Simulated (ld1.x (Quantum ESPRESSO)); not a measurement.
# Radium: generating and testing a TM potential

Do these settings give a usable potential? It is generated, then checked for transferability, scattering, ghosts and hardness.

Method: ld1.x (Quantum ESPRESSO) 7.5, PBE, scalar-relativistic.

**1. The design**

The settings as typed:

```json
{"element": "radium (Ra, Z = 88)", "type": "norm-conserving Troullier–Martins (Kleinman–Bylander form)", "frozen core": "[Xe] 4f14 5d10", "valence charge": "10", "reference configuration": "6s2 6p6 6d0 7s1.5 7p0.5", "partial waves": "6s (bound): rc 2.10 bohr; 6p (bound): rc 1.50 bohr; 6d (bound, empty): rc 4.20 bohr", "occupied shells without a wave": "7p, 7s", "local potential": "the d channel", "core correction": "a·sin(br)/r model core, default radius (core density twice the valence density)"}
```

The nodes and maxima of the atom's own shells, from an earlier all-electron run, set the scale for the radii.

All-electron outer shells of the reference configuration (PBE, scalar-relativistic, ld1.x):

```
shell  level (eV)  outermost node (bohr)  outermost maximum (bohr)
   5p     -160.34                   0.43                      0.77
   5d      -69.92                   0.46                      0.88
   6s      -35.68                   0.86                      1.53
   6p      -17.27                   0.98                      1.84
   7s       -3.67                   1.99                      4.05
   6d       -1.77                   1.22                      2.96
   7p       -1.33                   2.55                      5.67
```

**2. Generating the potential**

The input, Ra.in:

```
 &input
   title='Ra', zed=88., rel=1, dft='PBE', iswitch=3,
   config='[Rn] 6d0 7s1.5 7p0.5',
   nld=3, rlderiv=4.55, eminld=-5.0, emaxld=5.0, deld=0.02
 /
 &inputp
   pseudotype=2, tm=.true., lloc=2,
   nlcc=.true.,
   file_pseudopw='Ra.UPF', file_wfcaegen='ae.wfc', file_wfcncgen='nc.wfc', file_beta='beta', file_chi='chi'
 /
3
6S  1  0   2.00   0.00  2.10  2.10  0.0
6P  2  1   6.00   0.00  1.50  1.50  0.0
6D  3  2   0.00   0.00  4.20  4.20  0.0
 &test
   configts(1)='6s2 6p6 6d0 7s1.5 7p0.5'
 /
```

Run with:

```bash
ld1.x < Ra.in > Ra.out
```

The output, Ra.out (without the banner and most projector matrices):

```text
     Program LD1 v.7.5
     --------------------------- All-electron run ----------------------------

     Ra
     scalar relativistic calculation

     atomic number is 88.00
     dft =PBE   lsd =0 sic =0 latt =0  beta=0.20 tr2=1.0E-14
     Exchange-correlation= PBE
                           (   1   4   3   4   0   0   0)
     mesh =1287 r(mesh) =  99.25211 a.u. xmin = -7.00 dx = 0.01250
     1 Ry =  13.60569312 eV, c = 137.03599908

     n l     nl                  e(Ry)          e(Ha)          e(eV)
     1 0     1S 1( 2.00)     -7661.8532     -3830.9266   -104244.8237
     2 0     2S 1( 2.00)     -1408.0980      -704.0490    -19158.1496
     2 1     2P 1( 6.00)     -1185.8244      -592.9122    -16133.9634
     3 0     3S 1( 2.00)      -349.3240      -174.6620     -4752.7952
     3 1     3P 1( 6.00)      -286.9127      -143.4564     -3903.6468
     4 0     4S 1( 2.00)       -85.7453       -42.8727     -1166.6248
     4 1     4P 1( 6.00)       -65.3351       -32.6676      -888.9298
     3 2     3D 1(10.00)      -229.2016      -114.6008     -3118.4464
     5 0     5S 1( 2.00)       -17.8730        -8.9365      -243.1741
     5 1     5P 1( 6.00)       -11.7847        -5.8924      -160.3391
     4 2     4D 1(10.00)       -43.5869       -21.7935      -593.0303
     6 0     6S 1( 2.00)        -2.6224        -1.3112       -35.6790
     5 2     5D 1(10.00)        -5.1390        -2.5695       -69.9195
     4 3     4F 1(14.00)       -20.0818       -10.0409      -273.2263
     6 1     6P 1( 6.00)        -1.2693        -0.6346       -17.2695
     6 2     6D 1( 0.00)        -0.1304        -0.0652        -1.7748
     7 0     7S 1( 1.50)        -0.2699        -0.1349        -3.6721
     7 1     7P 1( 0.50)        -0.0977        -0.0488        -1.3290

     final scf error:  7.3E-15 reached in  35 iterations

     Etot =  -49948.544940 Ry,  -24974.272470 Ha, -679584.574387 eV

     Ekin =   57794.579271 Ry,   28897.289635 Ha,  786335.309730 eV
     Encl = -125670.255239 Ry,  -62835.127619 Ha,-1709830.927468 eV
     Eh   =   18799.620728 Ry,    9399.810364 Ha,  255781.870461 eV
     Exc  =    -872.489700 Ry,    -436.244850 Ha,  -11870.827110 eV

     normalization and overlap integrals

     s(1S/1S) =  1.000000  <r> =   0.0145  <r2> =    0.0003  r(max) =   0.0087
     s(2S/2S) =  1.000000  <r> =   0.0612  <r2> =    0.0044  r(max) =   0.0516
     s(2P/2P) =  1.000000  <r> =   0.0564  <r2> =    0.0039  r(max) =   0.0438
     s(3S/3S) =  1.000000  <r> =   0.1578  <r2> =    0.0285  r(max) =   0.1455
     s(3P/3P) =  1.000000  <r> =   0.1611  <r2> =    0.0301  r(max) =   0.1474
     s(4S/4S) =  1.000000  <r> =   0.3438  <r2> =    0.1333  r(max) =   0.3239
     s(4P/4P) =  1.000000  <r> =   0.3687  <r2> =    0.1543  r(max) =   0.3448
     s(3D/3D) =  1.000000  <r> =   0.1463  <r2> =    0.0250  r(max) =   0.1207
     s(5S/5S) =  1.000000  <r> =   0.7314  <r2> =    0.5980  r(max) =   0.6857
     s(5P/5P) =  1.000000  <r> =   0.8256  <r2> =    0.7652  r(max) =   0.7673
     s(4D/4D) =  1.000000  <r> =   0.3842  <r2> =    0.1700  r(max) =   0.3491
     s(6S/6S) =  1.000000  <r> =   1.6734  <r2> =    3.1319  r(max) =   1.5260
     s(5D/5D) =  1.000000  <r> =   0.9957  <r2> =    1.1295  r(max) =   0.8804
     s(4F/4F) =  1.000000  <r> =   0.3877  <r2> =    0.1772  r(max) =   0.3081
     s(6P/6P) =  1.000000  <r> =   2.0905  <r2> =    4.9327  r(max) =   1.8407
     s(6D/6D) =  1.000000  <r> =   4.1412  <r2> =   20.7590  r(max) =   2.9599
     s(7S/7S) =  1.000000  <r> =   4.6858  <r2> =   24.7987  r(max) =   4.0457
     s(7P/7P) =  1.000000  <r> =   6.7726  <r2> =   52.2184  r(max) =   5.6699

     ------------------------ End of All-electron run ------------------------

     --------------------- Generating NC pseudopotential ---------------------

      Generating local pot.: lloc=2, matching radius rcloc =   4.2000

      Computing core charge for nlcc:

       r > 1.35 : true rho core
       r < 1.35 : rho core = a sin(br)/r    a=  12.05  b=   2.00

      Integrated core pseudo-charge :  12.35

      Wfc   6S  rcut= 2.112  Using Troullier-Martins method

      Wfc   6P  rcut= 1.488  Using Troullier-Martins method

     ------------------- End of pseudopotential generation -------------------

     [... the all-electron block is printed once more ...]


     Computing logarithmic derivative in   4.55594

       Warning: n=1, l=0 expected 0 nodes, found 1
       Setting wfc to zero for this iteration
       (This warning will only be printed once per wavefunction)

       Warning: n=2, l=1 expected 0 nodes, found 1
       Setting wfc to zero for this iteration
       (This warning will only be printed once per wavefunction)

     Computing logarithmic derivative in   4.55594
     Computing the partial wave expansion
     R is outside the sphere for l=    0 j= 0.00
     R is outside the sphere for l=    1 j= 0.00
       no projector for channel:   2

     ---------------------- Testing the pseudopotential ----------------------

     Ra
     scalar relativistic calculation

     atomic number is 88.00   valence charge is 10.00
     dft =PBE   lsd =0 sic =0 latt =0  beta=0.20 tr2=1.0E-14
     mesh =1287 r(mesh) =  99.25211 xmin = -7.00 dx = 0.01250

     n l     nl             e AE (Ry)        e PS (Ry)    De AE-PS (Ry)
     1 0     6S   1( 2.00)       -2.62236       -2.62236        0.00001
     2 1     6P   1( 6.00)       -1.26928       -1.26926       -0.00002
     3 2     6D   1( 0.00)       -0.13045       -0.13045        0.00000
     2 0     7S   1( 1.50)       -0.26990       -0.30797        0.03807  !
     3 1     7P   1( 0.50)       -0.09768       -0.09888        0.00120

     eps = 1.0E-15  iter = 18

     Etot =  -49948.544940 Ry,  -24974.272470 Ha, -679584.574387 eV
     Etotps =   -65.625700 Ry,     -32.812850 Ha,    -892.883131 eV

     Ekin =      12.449472 Ry,       6.224736 Ha,     169.383691 eV
     Encl =     -84.034753 Ry,     -42.017377 Ha,   -1143.351067 eV
     Ehrt =      37.545397 Ry,      18.772699 Ha,     510.831155 eV
     Ecxc =     -25.141789 Ry,     -12.570894 Ha,    -342.071460 eV
     (Ecc =     -16.072970 Ry,      -8.036485 Ha,    -218.683898 eV)
     Epseu=      -6.444027 Ry,      -3.222013 Ha,     -87.675450 eV

     ---------------------- End of pseudopotential test ----------------------
```

Wall time 1.9 s (1 thread of Neoverse-V2, shared host). This counts the later configuration tests of the new file too.

Partial waves on a coarse radial grid (AE all-electron, PS pseudo):

| r (bohr) | 6s AE | 6s PS |
| --- | --- | --- |
| 0.210 | 0.2024 | 0.0796 |
| 0.420 | -0.1413 | 0.1717 |
| 0.630 | -0.4923 | 0.2893 |
| 0.840 | -0.0475 | 0.4421 |
| 1.050 | 0.4886 | 0.6236 |
| 1.260 | 0.8148 | 0.7959 |
| 1.470 | 0.9276 | 0.8977 |
| 1.680 | 0.8998 | 0.8912 |
| 1.890 | 0.7992 | 0.7987 |
| 2.100 | 0.6716 | 0.6716 |
| 2.310 | 0.5438 | 0.5438 |
| 2.520 | 0.4288 | 0.4288 |
| 2.730 | 0.3317 | 0.3317 |
| 2.940 | 0.2530 | 0.2530 |
| 3.150 | 0.1908 | 0.1908 |
| 3.360 | 0.1428 | 0.1428 |
| 3.570 | 0.1062 | 0.1062 |
| 3.780 | 0.0786 | 0.0786 |
| 3.990 | 0.0579 | 0.0579 |
| 4.200 | 0.0425 | 0.0425 |
| 4.410 | 0.0312 | 0.0312 |
| 4.620 | 0.0228 | 0.0228 |
| 4.830 | 0.0167 | 0.0167 |
| 5.040 | 0.0121 | 0.0121 |
| 5.250 | 0.0088 | 0.0088 |
| 5.460 | 0.0064 | 0.0064 |

**3. Testing the new file in other configurations**

The input, Ra.test.in:

```
 &input
   title='Ra', zed=88., rel=1, dft='PBE', iswitch=2,
   config='[Rn] 6d0 7s1.5 7p0.5'
 /
 &test
   file_pseudo='Ra.UPF', nconf=8,
   configts(1)='6s2 6p6 6d0 7s1.5 7p0.5',
   configts(2)='6s2 6p6 6d0 7s2 7p0',
   configts(3)='6s2 6p6 6d0 7s1 7p0',
   configts(4)='6s2 6p6 6d0 7s0 7p0',
   configts(5)='6s2 6p5 6d0 7s2 7p0',
   configts(6)='6s2 6p6 6d0 7s0 7p1',
   configts(7)='6s2 6p6 6d1 7s0 7p0',
   configts(8)='6s2 6p6 6d0 7s1 7p1'
 /
```

Run with:

```bash
ld1.x < Ra.test.in > Ra.test.out
```

Ra.test.out, the pseudopotential blocks, each with the warnings that came before it:

```text
     Warning: n=1, l=0 expected 0 nodes, found 1
     Warning: n=2, l=1 expected 0 nodes, found 1
     ---------------------- Testing the pseudopotential ----------------------

     Ra
     scalar relativistic calculation

     atomic number is 88.00   valence charge is 10.00
     dft =PBE   lsd =0 sic =0 latt =0  beta=0.20 tr2=1.0E-14
     mesh =1287 r(mesh) =  99.25211 xmin = -7.00 dx = 0.01250

     n l     nl             e AE (Ry)        e PS (Ry)    De AE-PS (Ry)
     1 0     6S   1( 2.00)       -2.62236       -2.62236        0.00001
     2 1     6P   1( 6.00)       -1.26928       -1.26926       -0.00002
     3 2     6D   1( 0.00)       -0.13045       -0.13045        0.00000
     2 0     7S   1( 1.50)       -0.26990       -0.30797        0.03807  !
     3 1     7P   1( 0.50)       -0.09768       -0.09888        0.00120

     eps = 9.7E-16  iter = 18

     Etot =  -49948.544939 Ry,  -24974.272470 Ha, -679584.574387 eV
     Etotps =   -65.625700 Ry,     -32.812850 Ha,    -892.883131 eV

     Ekin =      12.449472 Ry,       6.224736 Ha,     169.383691 eV
     Encl =     -84.034753 Ry,     -42.017377 Ha,   -1143.351067 eV
     Ehrt =      37.545397 Ry,      18.772699 Ha,     510.831154 eV
     Ecxc =     -25.141789 Ry,     -12.570894 Ha,    -342.071460 eV
     (Ecc =     -16.072970 Ry,      -8.036485 Ha,    -218.683898 eV)
     Epseu=      -6.444027 Ry,      -3.222013 Ha,     -87.675450 eV

     ---------------------- End of pseudopotential test ----------------------

     ---------------------- Testing the pseudopotential ----------------------

     Ra
     [...]
     n l     nl             e AE (Ry)        e PS (Ry)    De AE-PS (Ry)
     1 0     6S   1( 2.00)       -2.56992       -2.55798       -0.01194  !
     2 1     6P   1( 6.00)       -1.21853       -1.20872       -0.00981  !
     3 2     6D   1( 0.00)       -0.09640       -0.09185       -0.00455
     2 0     7S   1( 2.00)       -0.24118       -0.27093        0.02976  !
     3 1     7P   1( 0.00)       -0.07414       -0.07605        0.00191

     eps = 7.8E-15  iter = 19

     Etot =  -49948.629694 Ry,  -24974.314847 Ha, -679585.727526 eV
     Etotps =   -65.726714 Ry,     -32.863357 Ha,    -894.257507 eV
     dEtot_ae =      -0.084754 Ry
     dEtot_ps =      -0.101015 Ry,   Delta E=       0.016261 Ry

     [...]
     ---------------------- End of pseudopotential test ----------------------

     ---------------------- Testing the pseudopotential ----------------------

     Ra
     [...]
     n l     nl             e AE (Ry)        e PS (Ry)    De AE-PS (Ry)
     1 0     6S   1( 2.00)       -2.98740       -3.01408        0.02669  !
     2 1     6P   1( 6.00)       -1.63136       -1.65556        0.02420  !
     3 2     6D   1( 0.00)       -0.44988       -0.47286        0.02298  !
     2 0     7S   1( 1.00)       -0.56642       -0.64298        0.07656  !
     3 1     7P   1( 0.00)       -0.34223       -0.37427        0.03205  !

     eps = 1.8E-15  iter = 14

     Etot =  -49948.229465 Ry,  -24974.114732 Ha, -679580.282135 eV
     Etotps =   -65.274672 Ry,     -32.637336 Ha,    -888.107161 eV
     dEtot_ae =       0.315475 Ry
     dEtot_ps =       0.351027 Ry,   Delta E=      -0.035553 Ry

     [...]
     ---------------------- End of pseudopotential test ----------------------

     ---------------------- Testing the pseudopotential ----------------------

     Ra
     [...]
     n l     nl             e AE (Ry)        e PS (Ry)    De AE-PS (Ry)
     1 0     6S   1( 2.00)       -3.47235       -3.55824        0.08589  !
     2 1     6P   1( 6.00)       -2.10639       -2.18033        0.07394  !
     3 2     6D   1( 0.00)       -0.85801       -0.91904        0.06103  !
     2 0     7S   1( 0.00)       -0.92561       -1.07315        0.14754  !
     3 1     7P   1( 0.00)       -0.63317       -0.72555        0.09238  !

     eps = 9.6E-15  iter =  7

     Etot =  -49947.483654 Ry,  -24973.741827 Ha, -679570.134856 eV
     Etotps =   -64.421719 Ry,     -32.210860 Ha,    -876.502140 eV
     dEtot_ae =       1.061286 Ry
     dEtot_ps =       1.203981 Ry,   Delta E=      -0.142695 Ry

     [...]
     ---------------------- End of pseudopotential test ----------------------

     ---------------------- Testing the pseudopotential ----------------------

     Ra
     [...]
     n l     nl             e AE (Ry)        e PS (Ry)    De AE-PS (Ry)
     1 0     6S   1( 2.00)       -3.25424       -3.20830       -0.04594  !
     2 1     6P   1( 5.00)       -1.85503       -1.82254       -0.03249  !
     3 2     6D   1( 0.00)       -0.57975       -0.56799       -0.01176  !
     2 0     7S   1( 2.00)       -0.66235       -0.72251        0.06016  !
     3 1     7P   1( 0.00)       -0.40086       -0.40818        0.00732  !

     eps = 3.2E-15  iter = 20

     Etot =  -49947.101109 Ry,  -24973.550555 Ha, -679564.930076 eV
     Etotps =   -64.216948 Ry,     -32.108474 Ha,    -873.716085 eV
     dEtot_ae =       1.443830 Ry
     dEtot_ps =       1.408752 Ry,   Delta E=       0.035078 Ry

     [...]
     ---------------------- End of pseudopotential test ----------------------

     ---------------------- Testing the pseudopotential ----------------------

     Ra
     [...]
     n l     nl             e AE (Ry)        e PS (Ry)    De AE-PS (Ry)
     1 0     6S   1( 2.00)       -3.08394       -3.15225        0.06831  !
     2 1     6P   1( 6.00)       -1.72288       -1.77954        0.05666  !
     3 2     6D   1( 0.00)       -0.51430       -0.55143        0.03713  !
     2 0     7S   1( 0.00)       -0.61904       -0.71713        0.09809  !
     3 1     7P   1( 1.00)       -0.39418       -0.42346        0.02927  !

     eps = 4.7E-16  iter = 10

     Etot =  -49948.004637 Ry,  -24974.002319 Ha, -679577.223198 eV
     Etotps =   -64.994033 Ry,     -32.497017 Ha,    -884.288874 eV
     dEtot_ae =       0.540302 Ry
     dEtot_ps =       0.631666 Ry,   Delta E=      -0.091364 Ry

     [...]
     ---------------------- End of pseudopotential test ----------------------

     ---------------------- Testing the pseudopotential ----------------------

     Ra
     [...]
     n l     nl             e AE (Ry)        e PS (Ry)    De AE-PS (Ry)
     1 0     6S   1( 2.00)       -2.91289       -2.99367        0.08079  !
     2 1     6P   1( 6.00)       -1.56466       -1.63111        0.06645  !
     3 2     6D   1( 1.00)       -0.40653       -0.45277        0.04624  !
     2 0     7S   1( 0.00)       -0.53072       -0.63073        0.10001  !
     3 1     7P   1( 0.00)       -0.31751       -0.36627        0.04876  !

     eps = 1.3E-15  iter = 10

     Etot =  -49948.109350 Ry,  -24974.054675 Ha, -679578.647888 eV
     Etotps =   -65.100606 Ry,     -32.550303 Ha,    -885.738873 eV
     dEtot_ae =       0.435590 Ry
     dEtot_ps =       0.525093 Ry,   Delta E=      -0.089504 Ry

     [...]
     ---------------------- End of pseudopotential test ----------------------

     ---------------------- Testing the pseudopotential ----------------------

     Ra
     [...]
     n l     nl             e AE (Ry)        e PS (Ry)    De AE-PS (Ry)
     1 0     6S   1( 2.00)       -2.67208       -2.68582        0.01374  !
     2 1     6P   1( 6.00)       -1.31710       -1.32802        0.01092  !
     3 2     6D   1( 0.00)       -0.16180       -0.16707        0.00527  !
     2 0     7S   1( 1.00)       -0.29543       -0.34253        0.04710  !
     3 1     7P   1( 1.00)       -0.11853       -0.11952        0.00100

     eps = 2.1E-15  iter = 13

     Etot =  -49948.457627 Ry,  -24974.228813 Ha, -679583.386435 eV
     Etotps =   -65.517678 Ry,     -32.758839 Ha,    -891.413420 eV
     dEtot_ae =       0.087313 Ry
     dEtot_ps =       0.108022 Ry,   Delta E=      -0.020709 Ry

     [...]
     ---------------------- End of pseudopotential test ----------------------
```

Energies count from the reference configuration 6s2 6p6 6d0 7s1.5 7p0.5; the error is all-electron less pseudo.

```tsv
valence configuration	charge	ΔE all-electron (eV)	error AE − PS (meV)
6s2 6p6 6d0 7s2 7p0	0	-1.153	+221
6s2 6p6 6d0 7s1 7p0	+1	4.292	-484
6s2 6p6 6d0 7s0 7p0	+2	14.440	-1941
6s2 6p5 6d0 7s2 7p0	+1	19.644	+477
6s2 6p6 6d0 7s0 7p1	+1	7.351	-1243
6s2 6p6 6d1 7s0 7p0	+1	5.927	-1218
6s2 6p6 6d0 7s1 7p1	0	1.188	-282
```

**4. Logarithmic derivatives**

Taken from the files of the generation run. The phase is arctan(r·u′/u) with u = r·R, unwrapped, with energies in Ry. A pole is an energy at which the radial function vanishes at the test radius. The pseudo phase is shifted by a multiple of π to meet the all-electron one at the reference energy. Levels narrower than the energy grid can be missing from the poles. The last column is the largest difference on the grid between −1 and +1 Ry.

| channel | radius (bohr) | reference (Ry) | poles AE | poles PS | window around the reference with phases within 0.05 rad (Ry) | largest difference near zero (rad) |
| --- | --- | --- | --- | --- | --- | --- |
| s | 4.56 | -2.62 | -2.63, 0.40, 3.49 | -2.63, 0.14, 1.81, 4.97 | below -0.6 | 1.579 |
| p | 4.56 | -1.27 | -1.25, 1.16, 4.54 | -1.25, 1.09, 3.89 | below 0.0 | 0.063 |
| d | 4.56 | -0.13 | 0.16, 2.47 | 0.16, 2.35 | below 0.9 | 0.072 |

Phases (rad) along the scan:

| E (Ry) | s AE | s PS | d AE | d PS |
| --- | --- | --- | --- | --- |
| -5.00 | 1.468 | 1.468 | 1.471 | 1.471 |
| -4.48 | 1.461 | 1.461 | 1.466 | 1.466 |
| -3.96 | 1.453 | 1.453 | 1.458 | 1.458 |
| -3.44 | 1.443 | 1.443 | 1.450 | 1.450 |
| -2.92 | 1.429 | 1.429 | 1.439 | 1.439 |
| -2.40 | -1.726 | -1.726 | 1.425 | 1.425 |
| -1.88 | -1.755 | -1.756 | 1.404 | 1.404 |
| -1.36 | -1.805 | -1.806 | 1.370 | 1.370 |
| -0.84 | -1.935 | -1.944 | 1.298 | 1.298 |
| -0.32 | -3.232 | -3.732 | 0.874 | 0.874 |
| 0.20 | -4.631 | -4.742 | -1.600 | -1.601 |
| 0.72 | -4.803 | -5.083 | -1.910 | -1.921 |
| 1.24 | -4.981 | -7.585 | -3.810 | -3.935 |
| 1.76 | -6.258 | -7.842 | -4.556 | -4.578 |
| 2.28 | -7.618 | -7.958 | -4.684 | -4.701 |
| 2.80 | -7.773 | -8.228 | -4.757 | -4.781 |
| 3.32 | -7.838 | -10.524 | -4.841 | -4.910 |
| 3.84 | -7.885 | -10.866 | -5.089 | -6.133 |
| 4.36 | -7.935 | -10.946 | -7.321 | -7.654 |
| 4.88 | -8.026 | -10.989 | -7.711 | -7.782 |

**5. Plane-wave convergence, by spherical Bessel functions**

A separate test, outside the generator: the pseudo-atom's Hamiltonian at the reference potential is diagonalised in spherical Bessel functions j_l(qr) that vanish at 20 bohr, with q² up to the cutoff.

All-electron valence levels (Ry): 6s -2.6224, 7s -0.2699, 6p -1.2693, 7p -0.0977, 6d -0.1305. The lowest levels of each channel (Ry) by cutoff; the last column sums, over occupied levels, occupation times the distance from the level at 400 Ry. A positive value at high cutoff is not a bound level.

| cutoff (Ry) | s #1 | s #2 | p #1 | p #2 | d #1 | f #1 | Σ f·Δε (mRy) |
| --- | --- | --- | --- | --- | --- | --- | --- |
| 8 | -2.5005 | -0.3074 | -1.0950 | -0.0908 | -0.1303 | 0.0650 | 1294.1 |
| 15 | -2.6044 | -0.3079 | -1.0999 | -0.0910 | -0.1304 | 0.0650 | 1055.9 |
| 25 | -2.6116 | -0.3079 | -1.1197 | -0.0920 | -0.1304 | 0.0650 | 922.3 |
| 35 | -2.6211 | -0.3080 | -1.1906 | -0.0953 | -0.1304 | 0.0650 | 476.1 |
| 50 | -2.6219 | -0.3080 | -1.2589 | -0.0983 | -0.1304 | 0.0650 | 63.4 |
| 70 | -2.6223 | -0.3080 | -1.2669 | -0.0987 | -0.1304 | 0.0650 | 14.2 |
| 100 | -2.6224 | -0.3080 | -1.2672 | -0.0987 | -0.1304 | 0.0650 | 12.3 |
| 110 | -2.6224 | -0.3080 | -1.2677 | -0.0987 | -0.1304 | 0.0650 | 9.1 |
| 120 | -2.6224 | -0.3080 | -1.2683 | -0.0987 | -0.1304 | 0.0650 | 5.6 |
| 180 | -2.6224 | -0.3080 | -1.2690 | -0.0988 | -0.1304 | 0.0650 | 1.6 |
| 200 | -2.6224 | -0.3080 | -1.2692 | -0.0988 | -0.1304 | 0.0650 | 0.5 |
| 260 | -2.6224 | -0.3080 | -1.2692 | -0.0988 | -0.1304 | 0.0650 | 0.2 |
| 400 | -2.6224 | -0.3080 | -1.2692 | -0.0988 | -0.1304 | 0.0650 | 0.0 |

The sum stays within 10 mRy from 110 Ry and within 1 mRy from 200 Ry. The sum leaves out empty levels, which can need more. Ghost test: no level below the all-electron spectrum of its channel (s, p, d, f tested).

**6. Results**

| quantity | value |
| --- | --- |
| cutoffs for 10 and 1 mRy, occupied levels | 110 Ry and 200 Ry |
| bound ghosts | none found |
| largest miss of a reference level | 518 meV (7s) |
| largest test error (AE − PS) | -1941 meV, for 6s2 6p6 6d0 7s0 7p0 |
| largest phase difference near zero energy, channels read | 1.579 rad |

What this shows: Already in the reference configuration the 7s level is off by 518 meV; it has no partial wave or projector of its own. By total energies transferability is poor: the largest error is 1941 meV on 14.4 eV, for 6s2 6p6 6d0 7s0 7p0. It counts as hard, with 110 Ry needed at the looser tolerance. The slowest occupied level is 6p: taken alone it needs 120 Ry to come within 1 mRy, against 45 Ry for 7p. No bound ghost shows below the valence levels. Near zero energy the largest phase difference among the channels read is 1.58 rad, in the s channel. The pseudo curves have a pole with no partner nearby in the atom's: s at 1.81 Ry. At positive energy that is a spurious or a displaced resonance. All of this concerns the isolated atom, not yet a solid.
